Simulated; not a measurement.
# Bi3O2: what a guessed cell relaxes into, part 2 of 2

Where does this trial cell of Bi3O2 go when cell and atoms are let free?

DFT PBE, scalar-relativistic, plane waves, PAW.

## 4. Full relaxation

The end of the coarse run is made exact in the group found at a tolerance of 0.06 Å and reduced to its primitive cell.

input.yaml

```yaml
crystal:
  lattice:
    - [4.8946150724, 0.0, 0.0]
    - [0.0, 4.8946150724, 0.0]
    - [0.0, 0.0, 4.8946150724]
  atoms:
    - { symbol: Bi, position: [0.5, 0.0, 0.0] }
    - { symbol: Bi, position: [0.0, 0.5, 0.0] }
    - { symbol: Bi, position: [0.0, 0.0, 0.5] }
    - { symbol: O, position: [0.0, 0.0, 0.0] }
    - { symbol: O, position: [0.5, 0.5, 0.5] }
basis:
  ecutwfc: 420
kpoints:
  mp_grid: { grid: [8, 8, 8] }
hamiltonian:
  xc: pbe
scf:
  occupations: { method: gaussian, width: 0.1 }
output:
  forces: true
  stress: true
  eigenvalues: true
  write_density: true
  write_potential: true
  elf: true
  volumetric_format: npy
relax:
  adjacent_minimum: "off"
  f_tol: 0.01
  max_steps: 80
  cell: { stress_tol: 0.05 }
```

Launch:

```sh
$ dft run input.yaml --threads 1 --pin off --max-ram 2048MiB --backend cpu --events-out ev --progress --plain --runs-dir out
```

The log of the run:

```text
Warning: RAYON_NUM_THREADS=1 ignored (pool sized by the plan → 1); use --threads N
[... 9 set-up lines as earlier in the session ...]
Crystal: 5 atoms, lattice volume = 117.262 Å³
Basis set: ecut = 420 eV, 2301 PW (Γ), exchange–correlation on 72×72×72 points (8 copies of the dense FFT grid, shifted against one another)
Bands: 35, of which v1, the nominal top of the filled ones, is band 29 counted from 1 (28 counted from 0)
[... 1 set-up line as earlier in the session ...]
Space group: Pm-3m (ITA 221), of the structure as read, at distance tolerance 4.9e-5 Å
k-points: 35 of 512
[... 8 set-up lines as earlier in the session ...]
SCF iter   1: F=—  HF=-38317.916163 eV  |F-HF|=—  |Δ(HF+E_count)|=         —  Δρ=1.51e-2  dr2=4.56e-1  ethr=1.77e-3  ⟨swp⟩=6.8  Hψ=5193  notcnv=0
preconditioner: auto → Kerker (q_TF=auto, 2.419 Å⁻¹)  [metal: Δε(μ)=0.022 eV  Ē_g=17.672 eV  σ=0.100 eV  W_gap=0.12  n_scr=26 (ndim 8)  ℏωp=25.9 eV  f_vac=0.000  D(μ)=7.58/eV (n_scr^D=80)]
SCF iter   2: F=—  HF=-38317.897292 eV  |F-HF|=—  |Δ(HF+E_count)|=   1.89e-2  Δρ=6.43e-3  dr2=9.29e-2  ethr=8.01e-4  ⟨swp⟩=1.0  Hψ=1505  notcnv=0  defer=1
SCF iter   3: F=—  HF=-38317.892756 eV  |F-HF|=—  |Δ(HF+E_count)|=   4.54e-3  Δρ=1.44e-3  dr2=3.09e-3  ethr=1.63e-4  ⟨swp⟩=1.0  Hψ=1180  notcnv=0  defer=1
SCF iter   4: F=—  HF=-38317.892681 eV  |F-HF|=—  |Δ(HF+E_count)|=   7.47e-5  Δρ=1.16e-3  dr2=2.94e-3  ethr=5.42e-6  ⟨swp⟩=2.0  Hψ=1451  notcnv=0  defer=1
SCF iter   5: F=—  HF=-38317.892581 eV  |F-HF|=—  |Δ(HF+E_count)|=   1.00e-4  Δρ=5.64e-4  dr2=7.45e-4  ethr=5.15e-6  ⟨swp⟩=1.0  Hψ=1180  notcnv=0  defer=1
SCF iter   6: F=—  HF=-38317.892549 eV  |F-HF|=—  |Δ(HF+E_count)|=   3.15e-5  Δρ=1.20e-4  dr2=3.68e-5  ethr=1.31e-6  ⟨swp⟩=1.0  Hψ=1180  notcnv=0  defer=1
SCF iter   7: F=—  HF=-38317.892529 eV  |F-HF|=—  |Δ(HF+E_count)|=   2.08e-5  Δρ=3.51e-5  dr2=3.11e-6  ethr=6.45e-8  ⟨swp⟩=1.1  Hψ=1184  notcnv=0  defer=1
SCF iter   8: F=—  HF=-38317.892529 eV  |F-HF|=—  |Δ(HF+E_count)|=   4.57e-8  Δρ=1.02e-5  dr2=2.61e-7  ethr=5.46e-9  ⟨swp⟩=1.3  Hψ=1195  notcnv=0  defer=1
SCF iter   9: F=-38317.892529 eV  HF=-38317.892529 eV  |F-HF|=3.32e-9  |Δ(HF+E_count)|=   4.17e-9  Δρ=1.44e-6  dr2=3.91e-9  ethr=1.75e-10  ⟨swp⟩=12.4  Hψ=8743  notcnv=0
SCF 1 converged in 9 iterations: F = -38317.892529 eV  dr2 = 3.91e-9
relax step   1: F+E_penalty+E_count = -38317.89252864 eV  Δ(F+E_penalty+E_count) = +0.000e0 eV  max|allowed force component| = 3.629e-29 eV/Å  Δτ_max = 0.0000 Å  P = -0.254 GPa  Ω = 117.262 Å³  (9 SCF iters, dr2 threshold 1.00e-7 eV, accepted)
Crystal: 5 atoms, lattice volume = 116.301 Å³
[... 2 set-up lines as earlier in the session ...]
iter 1 solved again at ethr=5.03e-7 eV; its pass at ethr=3.10e-3 eV (dr2=2.87e-4 eV) is discarded
SCF iter   1: F=—  HF=-38317.893880 eV  |F-HF|=—  |Δ(HF+E_count)|=         —  Δρ=3.59e-4  dr2=1.58e-4  ethr=5.03e-7  ⟨swp⟩=3.0  Hψ=6108  notcnv=0
preconditioner: auto → Kerker (q_TF=auto, 2.423 Å⁻¹)  [metal: Δε(μ)=0.014 eV  Ē_g=17.722 eV  σ=0.100 eV  W_gap=0.08  n_scr=26 (ndim 8)  ℏωp=26.0 eV  f_vac=0.000  D(μ)=10.71/eV (n_scr^D=146)]
SCF iter   2: F=—  HF=-38317.893860 eV  |F-HF|=—  |Δ(HF+E_count)|=   1.97e-5  Δρ=1.91e-4  dr2=5.50e-5  ethr=2.78e-7  ⟨swp⟩=1.0  Hψ=1225  notcnv=0
SCF iter   3: F=—  HF=-38317.893848 eV  |F-HF|=—  |Δ(HF+E_count)|=   1.23e-5  Δρ=4.48e-5  dr2=7.41e-6  ethr=9.65e-8  ⟨swp⟩=2.0  Hψ=1541  notcnv=0
iter 4 did not close the SCF: its close was put off for the readings that it lacked (scf_convergence_deferred on its scf_iter line)
SCF iter   4: F=-38317.893846 eV  HF=-38317.893846 eV  |F-HF|=3.36e-8  |Δ(HF+E_count)|=   1.38e-6  Δρ=1.03e-5  dr2=1.56e-7  ethr=1.30e-8  ⟨swp⟩=2.4  Hψ=1815  notcnv=0
iter 5 did not close the SCF: its close was put off for the readings that it lacked (scf_convergence_deferred on its scf_iter line)
SCF iter   5: F=-38317.893846 eV  HF=-38317.893846 eV  |F-HF|=2.95e-9  |Δ(HF+E_count)|=   8.44e-9  Δρ=4.12e-6  dr2=2.66e-8  ethr=2.74e-10  ⟨swp⟩=2.3  Hψ=1858  notcnv=0
SCF iter   6: F=-38317.893846 eV  HF=-38317.893846 eV  |F-HF|=5.60e-10  |Δ(HF+E_count)|=   1.90e-9  Δρ=9.29e-7  dr2=1.81e-9  ethr=4.68e-11  ⟨swp⟩=6.0  Hψ=7489  notcnv=0
SCF 2 converged in 6 iterations: F = -38317.893846 eV  dr2 = 1.81e-9
relax step   2: F+E_penalty+E_count = -38317.89384642 eV  Δ(F+E_penalty+E_count) = -1.318e-3 eV  max|allowed force component| = 4.578e-29 eV/Å  Δτ_max = 0.0000 Å  P = +0.276 GPa  Ω = 116.301 Å³  energy of the carried Pulay correction = +1.372e-3 eV  (6 SCF iters, dr2 threshold 1.62e-7 eV, rejected (line search))
Crystal: 5 atoms, lattice volume = 116.799 Å³
iter 1 solved again at ethr=1.39e-7 eV; its pass at ethr=3.10e-3 eV (dr2=7.90e-5 eV) is discarded
SCF iter   1: F=—  HF=-38317.893590 eV  |F-HF|=—  |Δ(HF+E_count)|=         —  Δρ=1.90e-4  dr2=4.43e-5  ethr=1.39e-7  ⟨swp⟩=3.0  Hψ=5993  notcnv=0
preconditioner: auto → Kerker (q_TF=auto, 2.421 Å⁻¹)  [metal: Δε(μ)=0.018 eV  Ē_g=17.702 eV  σ=0.100 eV  W_gap=0.10  n_scr=26 (ndim 8)  ℏωp=25.9 eV  f_vac=0.000  D(μ)=10.79/eV (n_scr^D=146)]
SCF iter   2: F=—  HF=-38317.893577 eV  |F-HF|=—  |Δ(HF+E_count)|=   1.23e-5  Δρ=9.92e-5  dr2=1.49e-5  ethr=7.77e-8  ⟨swp⟩=1.0  Hψ=1225  notcnv=0
SCF iter   3: F=—  HF=-38317.893523 eV  |F-HF|=—  |Δ(HF+E_count)|=   5.49e-5  Δρ=2.36e-5  dr2=1.98e-6  ethr=2.62e-8  ⟨swp⟩=2.0  Hψ=1522  notcnv=0
SCF iter   4: F=—  HF=-38317.893558 eV  |F-HF|=—  |Δ(HF+E_count)|=   3.59e-5  Δρ=5.36e-6  dr2=4.17e-8  ethr=3.47e-9  ⟨swp⟩=2.4  Hψ=1889  notcnv=0
SCF iter   5: F=—  HF=-38317.893558 eV  |F-HF|=—  |Δ(HF+E_count)|=   5.38e-9  Δρ=2.38e-6  dr2=8.65e-9  ethr=7.31e-11  ⟨swp⟩=2.0  Hψ=1663  notcnv=0
SCF iter   6: F=—  HF=-38317.893558 eV  |F-HF|=—  |Δ(HF+E_count)|=  8.08e-10  Δρ=4.89e-7  dr2=4.71e-10  ethr=1.52e-11  ⟨swp⟩=2.0  Hψ=1666  notcnv=0
SCF iter   7: F=-38317.893558 eV  HF=-38317.893558 eV  |F-HF|=1.46e-11  |Δ(HF+E_count)|=  1.16e-10  Δρ=1.56e-7  dr2=3.47e-11  ethr=1.00e-12  ⟨swp⟩=6.3  Hψ=6198  notcnv=0
SCF 3 converged in 7 iterations: F = -38317.893558 eV  dr2 = 3.47e-11
relax step   3: F+E_penalty+E_count = -38317.89355844 eV  Δ(F+E_penalty+E_count) = -1.030e-3 eV  max|allowed force component| = 5.351e-29 eV/Å  Δτ_max = 0.0000 Å  P = -0.002 GPa  Ω = 116.799 Å³  energy of the carried Pulay correction = +6.589e-4 eV  (7 SCF iters, accepted)
[... 1 set-up line as earlier in the session ...]
iter 1 solved again at ethr=3.60e-8 eV; its pass at ethr=3.10e-3 eV (dr2=2.05e-5 eV) is discarded
SCF iter   1: F=—  HF=-38317.892983 eV  |F-HF|=—  |Δ(HF+E_count)|=         —  Δρ=1.98e-5  dr2=1.64e-7  ethr=3.60e-8  ⟨swp⟩=4.0  Hψ=9137  notcnv=0
preconditioner: auto → Kerker (q_TF=auto, 2.421 Å⁻¹)  [metal: Δε(μ)=0.017 eV  Ē_g=17.702 eV  σ=0.100 eV  W_gap=0.10  n_scr=26 (ndim 8)  ℏωp=25.9 eV  f_vac=0.000  D(μ)=10.80/eV (n_scr^D=146)]
SCF iter   2: F=—  HF=-38317.892968 eV  |F-HF|=—  |Δ(HF+E_count)|=   1.56e-5  Δρ=9.15e-6  dr2=2.83e-8  ethr=2.88e-10  ⟨swp⟩=2.0  Hψ=2234  notcnv=0
SCF iter   3: F=—  HF=-38317.892968 eV  |F-HF|=—  |Δ(HF+E_count)|=   2.50e-8  Δρ=1.40e-6  dr2=4.75e-10  ethr=4.97e-11  ⟨swp⟩=2.0  Hψ=1653  notcnv=0
SCF iter   4: F=—  HF=-38317.892968 eV  |F-HF|=—  |Δ(HF+E_count)|=  8.51e-10  Δρ=2.98e-7  dr2=7.28e-11  ethr=1.00e-12  ⟨swp⟩=2.0  Hψ=1702  notcnv=0
iter 5 did not close the SCF: its close was put off for the readings that it lacked (scf_convergence_deferred on its scf_iter line)
SCF iter   5: F=-38317.892968 eV  HF=-38317.892968 eV  |F-HF|=7.28e-12  |Δ(HF+E_count)|=  2.18e-11  Δρ=4.73e-8  dr2=8.07e-12  ethr=1.00e-12  ⟨swp⟩=1.0  Hψ=1225  notcnv=0
iter 6 did not close the SCF: its close was put off for the readings that it lacked (scf_convergence_deferred on its scf_iter line)
SCF iter   6: F=-38317.892968 eV  HF=-38317.892968 eV  |F-HF|=7.28e-12  |Δ(HF+E_count)|=  7.28e-12  Δρ=2.70e-8  dr2=1.01e-12  ethr=1.00e-12  ⟨swp⟩=1.0  Hψ=1225  notcnv=0
iter 7 did not close the SCF: its close was put off for the readings that it lacked (scf_convergence_deferred on its scf_iter line)
SCF iter   7: F=-38317.892968 eV  HF=-38317.892968 eV  |F-HF|=7.28e-12  |Δ(HF+E_count)|=    0.00e0  Δρ=7.67e-9  dr2=6.85e-14  ethr=1.00e-12  ⟨swp⟩=1.0  Hψ=1225  notcnv=0
iter 8 did not close the SCF: its close was put off for the readings that it lacked (scf_convergence_deferred on its scf_iter line)
SCF iter   8: F=-38317.892968 eV  HF=-38317.892968 eV  |F-HF|=7.28e-12  |Δ(HF+E_count)|=  7.28e-12  Δρ=1.57e-9  dr2=2.78e-15  ethr=1.00e-12  ⟨swp⟩=1.0  Hψ=1225  notcnv=0
SCF iter   9: F=-38317.892968 eV  HF=-38317.892968 eV  |F-HF|=0.00e0  |Δ(HF+E_count)|=  7.28e-12  Δρ=4.49e-10  dr2=1.54e-16  ethr=1.00e-12  ⟨swp⟩=3.0  Hψ=3842  notcnv=0
SCF 4 converged in 9 iterations: F = -38317.892968 eV  dr2 = 1.54e-16
relax step   4: F+E_penalty+E_count = -38317.89296774 eV  Δ(F+E_penalty+E_count) = +5.907e-4 eV  max|allowed force component| = 1.231e-29 eV/Å  Δτ_max = 0.0000 Å  P = -0.010 GPa  Ω = 116.799 Å³  stress off target by 9.85e-3 GPa  SCF on the basis re-selected at this cell (its energy is not comparable with the rows above)  (9 SCF iters)
basis re-selected at this cell: Δ(F+E_penalty+E_count) = +5.907e-4 eV, ΔP = -0.008 GPa vs the last step (what re-selecting the basis moved, of the pressure what is left beyond the Pulay correction that the steps carried, after the strain that the cell walked since its last selection, with what the two solves' SCF thresholds leave and, on support functions, any second-order correction that the steps lacked; it is no measure of the basis error at this ecutwfc). This SCF's stress stands 9.85e-3 GPa from its target on what of the cell is left free (relax.cell.stress_tol is 5.00e-2 GPa) and its largest allowed force component is 1.23e-29 eV/Å (relax.f_tol is 1.00e-2 eV/Å): within both
SCF converged after 9 iterations
Free energy (F): -38317.892968 eV
Harris-Foulkes:  -38317.892968 eV  (|F-HF|=0.00e0)
Internal energy: -38317.838994 eV  (E = F + TS)
E sigma→0 (E₀):  -38317.865981 eV
Entropy (-TS):   -0.053974 eV (-10.795 meV/atom)
Fermi energy:    9.659965 eV
--- Per-component energies (eV) ---
  E_band       = -330.287290
  E_kinetic    = 1246.282078
  E_local      = -5263.209147  (includes V_loc(G=0)·N_el)
  E_nonlocal   = 1780.471690
  E_hartree    = 1725.376448
  E_xc         = -599.211060
  E_vxc        = -617.575724  (∫ρ·V_xc dr)
  E_paw        = -32302.819645  (= ΣΔE_a)
  E_vpaw       = -927.012270  (= ΣTr[D̂ρ^β])
  E_aug_tail   = 0.003188  (compensation charges beyond the density's cutoff)
  E_ewald      = -4904.732545
  E_smearing   = -0.053974  (= −TS)
  E_closure    = -0.000000  (closes the sum)
  Σ components = -38317.892968   (vs F -38317.892968, Δ=0.00e0)
--- Forces (eV/Å), atoms counted from 1 ---
  atom   1  Bi     0.00000000    -0.00000000    -0.00000000
  atom   2  Bi     0.00000000     0.00000000     0.00000000
  atom   3  Bi    -0.00000000    -0.00000000    -0.00000000
  atom   4  O     -0.00000000     0.00000000    -0.00000000
  atom   5  O     -0.00000000     0.00000000    -0.00000000
  max |Σ_I F_I| component: 2.26e-29 eV/Å
--- Stress (GPa, compression-positive) ---
       -0.009850       0.000000       0.000000
        0.000000      -0.009850       0.000000
        0.000000       0.000000      -0.009850
  P = ⅓ Tr σ = -0.0098 GPa (-0.098 kbar)
--- Band table (eV; the first three rows and the last of 35) ---
  k-point 0: bands = ["-14.1248", "-13.8005", "-13.8005", "-13.8005", "-13.6379", "-13.6379", "-13.6025", "-13.6025", "-13.5513", "-13.5513", "-13.5513", "-13.5330", "-13.5330", "-13.5330", "-13.4689", "-9.6870", "-5.9122", "-1.7698", "0.1085", "0.1085", "2.7231", "2.7231", "2.7231", "7.7409", "7.7409", "7.7409", "10.2646", "10.2646", "10.2646", "10.7643", "10.7643", "10.7643", "15.6060", "15.6060", "15.6060"]
  k-point 1: bands = ["-14.1062", "-13.7999", "-13.7915", "-13.7915", "-13.6455", "-13.6378", "-13.6020", "-13.5979", "-13.5613", "-13.5613", "-13.5513", "-13.5336", "-13.5332", "-13.5332", "-13.4732", "-9.6968", "-5.9106", "-1.7886", "-0.2509", "0.1187", "2.7602", "2.7602", "3.3175", "7.7577", "7.7577", "7.8013", "10.0990", "10.2269", "10.2269", "10.5137", "10.6021", "10.6021", "14.7827", "15.1707", "15.1707"]
  k-point 2: bands = ["-14.0576", "-13.7986", "-13.7659", "-13.7659", "-13.6670", "-13.6375", "-13.6009", "-13.5896", "-13.5896", "-13.5851", "-13.5513", "-13.5349", "-13.5336", "-13.5336", "-13.4851", "-9.7211", "-5.9068", "-1.8385", "-0.8246", "0.1437", "2.8533", "2.8533", "4.5496", "7.7949", "7.7949", "7.9911", "9.7157", "10.0200", "10.0769", "10.0769", "10.3055", "10.3055", "13.3771", "14.8334", "14.8334"]
  k-point 34: bands = ["-13.7793", "-13.7793", "-13.7793", "-13.6933", "-13.6933", "-13.6933", "-13.6457", "-13.6457", "-13.6457", "-13.5917", "-13.5119", "-13.5119", "-13.5051", "-13.5051", "-13.5051", "-9.9714", "-5.8539", "-1.6281", "-1.6281", "-1.6281", "5.6640", "5.6640", "5.6640", "6.4953", "6.4953", "6.4953", "7.7422", "9.6447", "9.6447", "9.6447", "12.8126", "12.8126", "14.0537", "14.0537", "14.0537"]
--- Relaxed structure (3 steps of the walk, 2 accepted, 1 SCFs on fresh bases) ---
  F+E_penalty+E_count = -38317.89296774 eV   max|allowed force component| = 1.231e-29 eV/Å   (the final SCF, on the basis selected at the relaxed cell)
  cell:  # Å, volume = 116.7993 Å³
    - [4.88817518146857, 6.419766481290786e-35, 0.0]
    - [3.209883240645393e-35, 4.88817518146857, 0.0]
    - [0.0, 0.0, 4.88817518146857]
  atoms:
    - { symbol: Bi, position: [0.5, -6.441763866028705e-47, -7.157347634068964e-48] }
    - { symbol: Bi, position: [-7.992435131706445e-47, 0.5, -1.9086260357517236e-47] }
    - { symbol: Bi, position: [-4.413697707675862e-47, 9.065973669820687e-47, 0.5] }
    - { symbol: O, position: [-2.9464414426917237e-46, -1.0736021451103447e-47, 2.8629390536275856e-47] }
    - { symbol: O, position: [0.5, 0.5, 0.5] }
```

Run time: 39 s. Hardware: 1 thread of Arm Neoverse V2, shared host; peak memory 0.42 GiB.

The steps of the relaxation:

| step | energy from step 1 (eV/cell) | largest force component (eV/Å) | pressure (GPa) | volume (Å³) |
| --- | --- | --- | --- | --- |
| 1 | 0.0000 | 0.0000 | -0.25 | 117.26 |
| 2 | -0.0013 | 0.0000 | 0.28 | 116.30 |
| 3 | -0.0010 | 0.0000 | 0.00 | 116.80 |
| 4 | -0.0004 | 0.0000 | -0.01 | 116.80 |

Step 1 is the start. Step 4 repeats the geometry before it on a plane-wave basis chosen anew for that cell, so its energy need not be comparable with the rows above. Step 2 was tried and not accepted. The walk judges its steps with a correction for the finite basis (Pulay term) that this column leaves out, so accepted steps can climb here and lower ones be refused.

|  | before | after | change |
| --- | --- | --- | --- |
| a (Å) | 4.895 | 4.888 | -0.1 % |
| b (Å) | 4.895 | 4.888 | -0.1 % |
| c (Å) | 4.895 | 4.888 | -0.1 % |
| volume (Å³/atom) | 23.45 | 23.36 | -0.4 % |
| shortest distance (Å) | 2.447 | 2.444 | -0.1 % |
| space group (0.01 Å) | Pm-3m | Pm-3m | same |

Forces and stress were held to the start's 48 operations: a distortion of lower symmetry was not tested.

Density in a lattice plane of the grid's cell (edges 4.89 and 4.89 Å, at 0.000 of the third edge), which holds Bi and O.

Values in e/Å³, 12 rows by 12 columns:
```
4.33 2.17 0.51 0.30 1.07 4.04 5.68 4.04 1.07 0.30 0.51 2.17
0.77 0.51 0.22 0.18 0.40 1.04 1.64 1.04 0.40 0.18 0.22 0.51
0.39 0.30 0.18 0.13 0.17 0.26 0.32 0.26 0.17 0.13 0.18 0.30
1.72 1.07 0.40 0.17 0.10 0.10 0.10 0.10 0.10 0.17 0.40 1.07
5.79 4.04 1.04 0.26 0.10 0.06 0.05 0.06 0.10 0.26 1.04 4.04
8.00 5.68 1.64 0.32 0.10 0.05 0.04 0.05 0.10 0.32 1.64 5.68
5.79 4.04 1.04 0.26 0.10 0.06 0.05 0.06 0.10 0.26 1.04 4.04
1.72 1.07 0.40 0.17 0.10 0.10 0.10 0.10 0.10 0.17 0.40 1.07
0.39 0.30 0.18 0.13 0.17 0.26 0.32 0.26 0.17 0.13 0.18 0.30
0.77 0.51 0.22 0.18 0.40 1.04 1.64 1.04 0.40 0.18 0.22 0.51
4.33 2.17 0.51 0.30 1.07 4.04 5.68 4.04 1.07 0.30 0.51 2.17
7.70 4.33 0.77 0.39 1.72 5.79 8.00 5.79 1.72 0.39 0.77 4.33
```
Columns run along the first of these edges and rows up along the second, over one cell in 12 and 12 even steps from the bottom left corner. Atoms in the plane (fractional): Bi at (0.50, 1.00), Bi at (1.00, 0.50), O at (1.00, 0.00).

ELF in the same plane.

Ten even steps from ' ' (0.08) to '@' (0.80):
```
**##@@@@##::..::==--..      ..--==::..::##@@@@##
@@@@@@%%++....::====--::..::--====::....++%%@@@@
@@%%##++::....::====++======++====::....::++##%%
----::..    ..::--====++++++====--::..    ..::--
..............::--====++++++====--::............
--------::::::::::--==========--::::::::::------
==========----::::::::::::::::::::::----========
..::--==++====--::......  ......::--====++==--::
    ..--++++++==--..          ..--==++++++--..  
==    --++++++==--..          ..--==++++++--    
    ..--++++++==--..          ..--==++++++--..  
..::--==++====--::......  ......::--====++==--::
==========----::::::::::::::::::::::----========
--------::::::::::--==========--::::::::::------
..............::--====++++++====--::............
----::..    ..::--====++++++====--::..    ..::--
@@%%##++::....::====++======++====::....::++##%%
@@@@@@%%++....::====--::..::--====::....++%%@@@@
**##@@@@##::..::==--..      ..--==::..::##@@@@##
::++@@@@##--..--==--  ..==..  --==--..--##@@@@++
```
Columns run along the first of these edges and rows up along the second, over one cell in 24 and 20 even steps from the bottom left corner. Atoms in the plane (fractional): Bi at (0.50, 1.00), Bi at (1.00, 0.50), O at (1.00, 0.00).

Both are smooth fields of the valence electrons: close to the nuclei they are not physical.

The highest ELF values outside the cores: 0.83 in the shell around O, 0.6 Å from O; 0.46 beside Bi, off the lines to its neighbours, 1.4 Å from Bi.

## 5. Changing settings: occupations.method tetrahedron, mixing.algorithm broyden, mixing.beta 0.2, width left out

input.yaml

```yaml
crystal:
  lattice:
    - [4.8881751815, 0.0, 0.0]
    - [0.0, 4.8881751815, 0.0]
    - [0.0, 0.0, 4.8881751815]
  atoms:
    - { symbol: Bi, position: [0.5, 0.0, 0.0] }
    - { symbol: Bi, position: [0.0, 0.5, 0.0] }
    - { symbol: Bi, position: [0.0, 0.0, 0.5] }
    - { symbol: O, position: [0.0, 0.0, 0.0] }
    - { symbol: O, position: [0.5, 0.5, 0.5] }
basis:
  ecutwfc: 420
kpoints:
  mp_grid: { grid: [8, 8, 8] }
hamiltonian:
  xc: pbe
scf:
  occupations: { method: tetrahedron }
  mixing: { algorithm: broyden, beta: 0.2 }
output:
  forces: true
  eigenvalues: true
  stress: true
```

Launch:

```sh
$ dft run input.yaml --threads 1 --pin off --max-ram 2048MiB --backend cpu --events-out ev --progress --plain --runs-dir out
```

The log of the run (excerpt; [...] marks lines left out):

```text
Warning: output.forces, output.stress, relax.cell or npt_langevin: where a Kohn–Sham band that disperses or a degenerate level is filled in part under the method tetrahedron, the forces or the stress that this run publishes need not agree with its energy (scf.occupations.method in the [...]
Warning: RAYON_NUM_THREADS=1 ignored (pool sized by the plan → 1); use --threads N
[...]
[... 3 set-up lines as earlier in the session ...]
[...]
Entropy (-TS):   -0.001388 eV (-0.278 meV/atom)
Fermi energy:    9.660518 eV
[...]
--- Forces (eV/Å), atoms counted from 1 ---
  atom   1  Bi     0.00000000    -0.00000000    -0.00000000
  atom   2  Bi     0.00000000    -0.00000000    -0.00000000
  atom   3  Bi     0.00000000     0.00000000    -0.00000000
  atom   4  O     -0.00000000     0.00000000     0.00000000
  atom   5  O     -0.00000000    -0.00000000    -0.00000000
[...]
--- Stress (GPa, compression-positive) ---
       -0.121652      -0.000000       0.000000
        0.000000      -0.121652       0.000000
        0.000000       0.000000      -0.121652
  P = ⅓ Tr σ = -0.1217 GPa (-1.217 kbar)
--- Band table (eV; the first three rows and the last of 35) ---
[...]
```

Run time: 12 s. Hardware: 1 thread of Arm Neoverse V2, shared host; peak memory 0.4 GiB.

```tsv
run	ending	energy change	pressure (GPa)	gap (eV)	force (eV/Å)	cycles	time
step 4	converged	0	0.0	0.00	0.00	-	39 s
variant	converged	-0.8 meV/atom (σ→0)	-0.1	0.00	0.00	14	12 s
```

Changing the smearing and mixing moves the energy by -0.8 meV/atom (σ→0 values).

## 6. Outcome

What follows sums up all 2 parts. Changes of volume or cell count from the first structure of part 1.

| quantity | value |
| --- | --- |
| symmetry at the end (tolerance 0.05 Å) | space group Pm-3m (No. 221) |
| conventional cell | a = 4.888 Å, b = 4.888 Å, c = 4.888 Å, α = 90.00°, β = 90.00°, γ = 90.00° |
| volume | 23.36 Å³/atom |
| energy over the elements (uncorrected; H, N, O, F and Cl as molecules) | +0.34 eV/atom |
| gap on the mesh | none (metal) |

What this shows: The space group Pm-3m (No. 221) is kept, and the volume per atom grows by 4.1 % from the first guess. The formation energy is positive, so the separate elements lie lower. No finished test with a distortion of lower symmetry is shown, so the end may be a saddle point. Spin-orbit coupling is left out for Bi. The final runs have no spin polarisation, so no magnetic state was tried and one may lie lower.
